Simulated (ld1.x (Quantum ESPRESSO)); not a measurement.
# Copper: generating and testing a PAW potential

Aim: build the potential from the settings below, then test how well it stands in for the atom: other configurations, scattering, ghost states and the plane-wave cutoff that it needs.

Program: ld1.x (Quantum ESPRESSO) 7.5. Reference atom: PBE, scalar-relativistic, spherical and spin-unpolarised. All values are calculated.

## (1) Settings

Typed settings, in words:

```
element                 : copper (Cu, Z = 29)
type                    : PAW
frozen core             : [Ar]
valence charge          : 11
reference configuration : 3d10 4s1 4p0
partial waves           : 4s (bound): rcut 1.80, rcutus 2.25 bohr; 4s channel at 1.95 Ry: rcut 1.80, rcutus 2.25 bohr; 4p (bound, empty): rcut 1.90, rcutus 2.65 bohr; 4p channel at 1.35 Ry: rcut 1.90, rcutus 2.65 bohr; 3d (bound): rcut 0.80, rcutus 1.10 bohr; 3d channel at 1.45 Ry: rcut 0.80, rcutus 1.10 bohr
local potential         : all-electron potential smoothed inside 0.85 bohr (lloc = -1)
core correction         : not asked for
augmentation charge     : BG, radius 0.75 bohr
```

An earlier all-electron run gives the scale for the radii.

All-electron outer shells of the reference configuration (PBE, scalar-relativistic, ld1.x):

```json
{"shell": "3s", "level (eV)": "-114.70", "outermost node (bohr)": "0.29", "outermost maximum (bohr)": "0.61"}
{"shell": "3p", "level (eV)": "-72.14", "outermost node (bohr)": "0.26", "outermost maximum (bohr)": "0.62"}
{"shell": "3d", "level (eV)": "-5.04", "outermost node (bohr)": "–", "outermost maximum (bohr)": "0.60"}
{"shell": "4s", "level (eV)": "-4.61", "outermost node (bohr)": "0.89", "outermost maximum (bohr)": "2.27"}
{"shell": "4p", "level (eV)": "-0.70", "outermost node (bohr)": "0.97", "outermost maximum (bohr)": "3.65"}
```

## (2) The generation run

Cu.in

```
 &input
   title='Cu', zed=29., rel=1, dft='PBE', iswitch=3,
   config='[Ar] 3d10 4s1 4p0',
   nld=3, rlderiv=2.90, eminld=-2.0, emaxld=5.0, deld=0.02
 /
 &inputp
   pseudotype=3, lpaw=.true., tm=.true., lloc=-1, rcloc=0.85,
   nlcc=.false.,
   which_augfun='BG', rmatch_augfun=0.75,
   file_pseudopw='Cu.UPF', file_wfcaegen='ae.wfc', file_wfcncgen='nc.wfc', file_beta='beta', file_chi='chi', file_wfcusgen='us.wfc'
 /
6
4S  1  0   1.00   0.00  1.80  2.25  0.0
4S  1  0   0.00   1.95  1.80  2.25  0.0
4P  2  1   0.00   0.00  1.90  2.65  0.0
4P  2  1   0.00   1.35  1.90  2.65  0.0
3D  3  2  10.00   0.00  0.80  1.10  0.0
3D  3  2   0.00   1.45  0.80  1.10  0.0
 &test
   configts(1)='3d10 4s1 4p0'
 /
```

The run is started by

```console
$ ld1.x < Cu.in > Cu.out
```

The output, Cu.out (without the banner and most projector matrices):

```text
     Program LD1 v.7.5
     --------------------------- All-electron run ----------------------------

     Cu
     scalar relativistic calculation

     atomic number is 29.00
     dft =PBE   lsd =0 sic =0 latt =0  beta=0.20 tr2=1.0E-14
     Exchange-correlation= PBE
                           (   1   4   3   4   0   0   0)
     mesh =1199 r(mesh) = 100.25372 a.u. xmin = -7.00 dx = 0.01250
     1 Ry =  13.60569312 eV, c = 137.03599908

     n l     nl                  e(Ry)          e(Ha)          e(eV)
     1 0     1S 1( 2.00)      -650.5489      -325.2745     -8851.1694
     2 0     2S 1( 2.00)       -78.0904       -39.0452     -1062.4738
     2 1     2P 1( 6.00)       -67.3965       -33.6983      -916.9763
     3 0     3S 1( 2.00)        -8.4305        -4.2153      -114.7030
     3 1     3P 1( 6.00)        -5.3024        -2.6512       -72.1430
     3 2     3D 1(10.00)        -0.3703        -0.1851        -5.0378
     4 0     4S 1( 1.00)        -0.3388        -0.1694        -4.6093
     4 1     4P 1( 0.00)        -0.0512        -0.0256        -0.6967

     final scf error:  5.3E-15 reached in  32 iterations

     Etot =   -3309.701531 Ry,   -1654.850765 Ha,  -45030.783357 eV

     Ekin =    3358.932341 Ry,    1679.466170 Ha,   45700.602648 eV
     Encl =   -7969.314771 Ry,   -3984.657386 Ha, -108428.051175 eV
     Eh   =    1435.751702 Ry,     717.875851 Ha,   19534.397054 eV
     Exc  =    -135.070802 Ry,     -67.535401 Ha,   -1837.731883 eV

     normalization and overlap integrals

     s(1S/1S) =  1.000000  <r> =   0.0521  <r2> =    0.0037  r(max) =   0.0341
     s(2S/2S) =  1.000000  <r> =   0.2352  <r2> =    0.0653  r(max) =   0.1960
     s(2P/2P) =  1.000000  <r> =   0.2064  <r2> =    0.0523  r(max) =   0.1585
     s(3S/3S) =  1.000000  <r> =   0.7119  <r2> =    0.5863  r(max) =   0.6112
     s(3P/3P) =  1.000000  <r> =   0.7494  <r2> =    0.6650  r(max) =   0.6189
     s(3D/3D) =  1.000000  <r> =   1.0474  <r2> =    1.5756  r(max) =   0.6036
     s(4S/4S) =  1.000000  <r> =   2.9362  <r2> =   10.2155  r(max) =   2.2710
     s(4P/4P) =  1.000000  <r> =   5.1791  <r2> =   33.4210  r(max) =   3.6517

     ------------------------ End of All-electron run ------------------------

     --------------------- Generating PAW atomic setup --------------------

      Generating local potential from pseudized AE potential:
      Matching radius rcloc =   0.8500

      Local pseudo, rcloc= 0.846 Estimated cut-off energy=    34.88 Ry

      Computing core charge for PAW:

       r > 0.36 : true rho core
       r < 0.36 : rho core = a sin(br)/r    a=  46.85  b=   6.61

      Integrated core pseudo-charge :  10.71
      Wfc-us  4S rcutus= 2.243  Estimated cut-off energy=     8.80 Ry
      Wfc-us  4S rcutus= 2.243  Estimated cut-off energy=    14.23 Ry
      Wfc-us  4P rcutus= 2.672  Estimated cut-off energy=    10.16 Ry
      Wfc-us  4P rcutus= 2.672  Estimated cut-off energy=    13.48 Ry
      Wfc-us  3D rcutus= 1.114  Estimated cut-off energy=    92.48 Ry
      Wfc-us  3D rcutus= 1.114  Estimated cut-off energy=   108.28 Ry

     Required augmentation: BG   radius:    0.750000
     Message from routine us2paw:
     WARNING: using Bloechl style augmentation functions is not a good idea, as analytical overlap are not implemented in pwscf: use BESSEL or GAUSS instead.
     Message from routine us2paw:
     WARNING: using Bloechl style augmentation functions is not a good idea, as analytical overlap are not implemented in pwscf: use BESSEL or GAUSS instead.
     Message from routine us2paw:
     WARNING: using Bloechl style augmentation functions is not a good idea, as analytical overlap are not implemented in pwscf: use BESSEL or GAUSS instead.
     Message from routine us2paw:
     WARNING: using Bloechl style augmentation functions is not a good idea, as analytical overlap are not implemented in pwscf: use BESSEL or GAUSS instead.
     [... 1 repeated line left out ...]
     WARNING: using Bloechl style augmentation functions is not a good idea, as analytical overlap are not implemented in pwscf: use BESSEL or GAUSS instead.
     [... 1 repeated line left out ...]
     WARNING: using Bloechl style augmentation functions is not a good idea, as analytical overlap are not implemented in pwscf: use BESSEL or GAUSS instead.
     [... 1 repeated line left out ...]
     WARNING: using Bloechl style augmentation functions is not a good idea, as analytical overlap are not implemented in pwscf: use BESSEL or GAUSS instead.
     [... 1 repeated line left out ...]
     WARNING: using Bloechl style augmentation functions is not a good idea, as analytical overlap are not implemented in pwscf: use BESSEL or GAUSS instead.
     [... 1 repeated line left out ...]
     WARNING: using Bloechl style augmentation functions is not a good idea, as analytical overlap are not implemented in pwscf: use BESSEL or GAUSS instead.
     [... 1 repeated line left out ...]
     WARNING: using Bloechl style augmentation functions is not a good idea, as analytical overlap are not implemented in pwscf: use BESSEL or GAUSS instead.
     [... 1 repeated line left out ...]
     WARNING: using Bloechl style augmentation functions is not a good idea, as analytical overlap are not implemented in pwscf: use BESSEL or GAUSS instead.
     [... 1 repeated line left out ...]
     WARNING: using Bloechl style augmentation functions is not a good idea, as analytical overlap are not implemented in pwscf: use BESSEL or GAUSS instead.
     [... 1 repeated line left out ...]
     WARNING: using Bloechl style augmentation functions is not a good idea, as analytical overlap are not implemented in pwscf: use BESSEL or GAUSS instead.
     [... 1 repeated line left out ...]
     WARNING: using Bloechl style augmentation functions is not a good idea, as analytical overlap are not implemented in pwscf: use BESSEL or GAUSS instead.
     [... 1 repeated line left out ...]
     WARNING: using Bloechl style augmentation functions is not a good idea, as analytical overlap are not implemented in pwscf: use BESSEL or GAUSS instead.
     [... 1 repeated line left out ...]
     WARNING: using Bloechl style augmentation functions is not a good idea, as analytical overlap are not implemented in pwscf: use BESSEL or GAUSS instead.
     [... 1 repeated line left out ...]
     WARNING: using Bloechl style augmentation functions is not a good idea, as analytical overlap are not implemented in pwscf: use BESSEL or GAUSS instead.
     [... 1 repeated line left out ...]
     WARNING: using Bloechl style augmentation functions is not a good idea, as analytical overlap are not implemented in pwscf: use BESSEL or GAUSS instead.
     [... 1 repeated line left out ...]
     WARNING: using Bloechl style augmentation functions is not a good idea, as analytical overlap are not implemented in pwscf: use BESSEL or GAUSS instead.
     [... 1 repeated line left out ...]
     WARNING: using Bloechl style augmentation functions is not a good idea, as analytical overlap are not implemented in pwscf: use BESSEL or GAUSS instead.
     [... 1 repeated line left out ...]
     WARNING: using Bloechl style augmentation functions is not a good idea, as analytical overlap are not implemented in pwscf: use BESSEL or GAUSS instead.
     [... 1 repeated line left out ...]
     WARNING: using Bloechl style augmentation functions is not a good idea, as analytical overlap are not implemented in pwscf: use BESSEL or GAUSS instead.
     [... 1 repeated line left out ...]
     WARNING: using Bloechl style augmentation functions is not a good idea, as analytical overlap are not implemented in pwscf: use BESSEL or GAUSS instead.
     [... 1 repeated line left out ...]
     WARNING: using Bloechl style augmentation functions is not a good idea, as analytical overlap are not implemented in pwscf: use BESSEL or GAUSS instead.
     [... 1 repeated line left out ...]
     WARNING: using Bloechl style augmentation functions is not a good idea, as analytical overlap are not implemented in pwscf: use BESSEL or GAUSS instead.
     [... 1 repeated line left out ...]
     WARNING: using Bloechl style augmentation functions is not a good idea, as analytical overlap are not implemented in pwscf: use BESSEL or GAUSS instead.
     Gaussians generated with zeta:    55.006944

     Estimated PAW energy = -212.944483 Ryd

     The PAW screened D coefficients
     1.15546     1.55411     0.00000     0.00000     0.00000     0.00000
     1.55411     2.13552     0.00000     0.00000     0.00000     0.00000
     0.00000     0.00000     0.10367     0.20861     0.00000     0.00000
     0.00000     0.00000     0.20861     0.43318     0.00000     0.00000
     0.00000     0.00000     0.00000     0.00000    -1.47426    -0.85086
     0.00000     0.00000     0.00000     0.00000    -0.85086    -0.45848

     The PAW descreened D coefficients (US)
    -4.82760    -6.23509     0.00000     0.00000     0.00000     0.00000
    -6.23509    -8.13363     0.00000     0.00000     0.00000     0.00000
     0.00000     0.00000    -0.88137    -1.70701     0.00000     0.00000
     0.00000     0.00000    -1.70701    -3.36532     0.00000     0.00000
     0.00000     0.00000     0.00000     0.00000    15.98666    11.49170
     0.00000     0.00000     0.00000     0.00000    11.49170     8.28164

     ------------------- End of pseudopotential generation -------------------

     [... the all-electron block is printed once more ...]


     Computing logarithmic derivative in   2.89786
     Computing logarithmic derivative in   2.89786
     Computing the partial wave expansion
     R is outside the sphere for l=    0 j= 0.00
     R is outside the sphere for l=    0 j= 0.00
     R is outside the sphere for l=    1 j= 0.00
     R is outside the sphere for l=    1 j= 0.00
     R is outside the sphere for l=    2 j= 0.00
     R is outside the sphere for l=    2 j= 0.00

     ---------------------- Testing the pseudopotential ----------------------

     Cu
     scalar relativistic calculation

     atomic number is 29.00   valence charge is 11.00
     dft = SLA  PW   PBX  PBC   lsd =0 sic =0 latt =0  beta=0.20 tr2=1.0E-14
     mesh =1199 r(mesh) = 100.25372 xmin = -7.00 dx = 0.01250

     n l     nl             e AE (Ry)        e PS (Ry)    De AE-PS (Ry)
     3 2     3D   1(10.00)       -0.37027       -0.37033        0.00006
     1 0     4S   1( 1.00)       -0.33878       -0.33881        0.00003
     2 1     4P   1( 0.00)       -0.05121       -0.05125        0.00004

     eps = 4.0E-16  iter =  8

     Etot =   -3309.701531 Ry,   -1654.850765 Ha,  -45030.783357 eV
     Etotps =  -212.944533 Ry,    -106.472267 Ha,   -2897.257974 eV

     Ekin =     187.494585 Ry,      93.747292 Ha,    2550.993779 eV
     Encl =    -365.861179 Ry,    -182.930590 Ha,   -4977.794932 eV
     Ehrt =     100.492767 Ry,      50.246383 Ha,    1367.273747 eV
     Ecxc =    -135.070705 Ry,     -67.535353 Ha,   -1837.730568 eV

     ---------------------- End of pseudopotential test ----------------------
```

Wall time 2.7 s (1 thread of Neoverse-V2, shared host). (Generation and the later configuration tests together.)

Partial waves on a coarse radial grid (AE all-electron, PS pseudo):

| r (bohr) | 4s AE | 4s PS | 3d AE | 3d PS |
| --- | --- | --- | --- | --- |
| 0.132 | 0.1396 | 0.0508 | 0.1838 | 0.0170 |
| 0.265 | 0.0283 | 0.1018 | 0.5720 | 0.1216 |
| 0.398 | -0.1811 | 0.1526 | 0.8446 | 0.3338 |
| 0.530 | -0.2525 | 0.2025 | 0.9589 | 0.5874 |
| 0.663 | -0.2026 | 0.2520 | 0.9649 | 0.7867 |
| 0.795 | -0.0913 | 0.3001 | 0.9146 | 0.8658 |
| 0.928 | 0.0400 | 0.3471 | 0.8408 | 0.8373 |
| 1.060 | 0.1663 | 0.3919 | 0.7621 | 0.7622 |
| 1.193 | 0.2789 | 0.4345 | 0.6854 | 0.6854 |
| 1.325 | 0.3728 | 0.4739 | 0.6152 | 0.6152 |
| 1.458 | 0.4490 | 0.5099 | 0.5514 | 0.5514 |
| 1.590 | 0.5080 | 0.5415 | 0.4950 | 0.4950 |
| 1.723 | 0.5526 | 0.5687 | 0.4446 | 0.4446 |
| 1.855 | 0.5840 | 0.5904 | 0.4003 | 0.4003 |
| 1.988 | 0.6048 | 0.6065 | 0.3608 | 0.3608 |
| 2.120 | 0.6165 | 0.6166 | 0.3260 | 0.3260 |
| 2.252 | 0.6206 | 0.6206 | 0.2949 | 0.2949 |
| 2.385 | 0.6186 | 0.6186 | 0.2671 | 0.2671 |
| 2.518 | 0.6115 | 0.6115 | 0.2422 | 0.2422 |
| 2.650 | 0.6005 | 0.6005 | 0.2200 | 0.2200 |
| 2.782 | 0.5863 | 0.5863 | 0.2001 | 0.2001 |
| 2.915 | 0.5695 | 0.5695 | 0.1820 | 0.1820 |
| 3.048 | 0.5508 | 0.5508 | 0.1657 | 0.1657 |
| 3.180 | 0.5309 | 0.5309 | 0.1510 | 0.1510 |
| 3.312 | 0.5100 | 0.5100 | 0.1378 | 0.1378 |
| 3.445 | 0.4885 | 0.4885 | 0.1257 | 0.1257 |

(Part 1 of 2 ends here.)
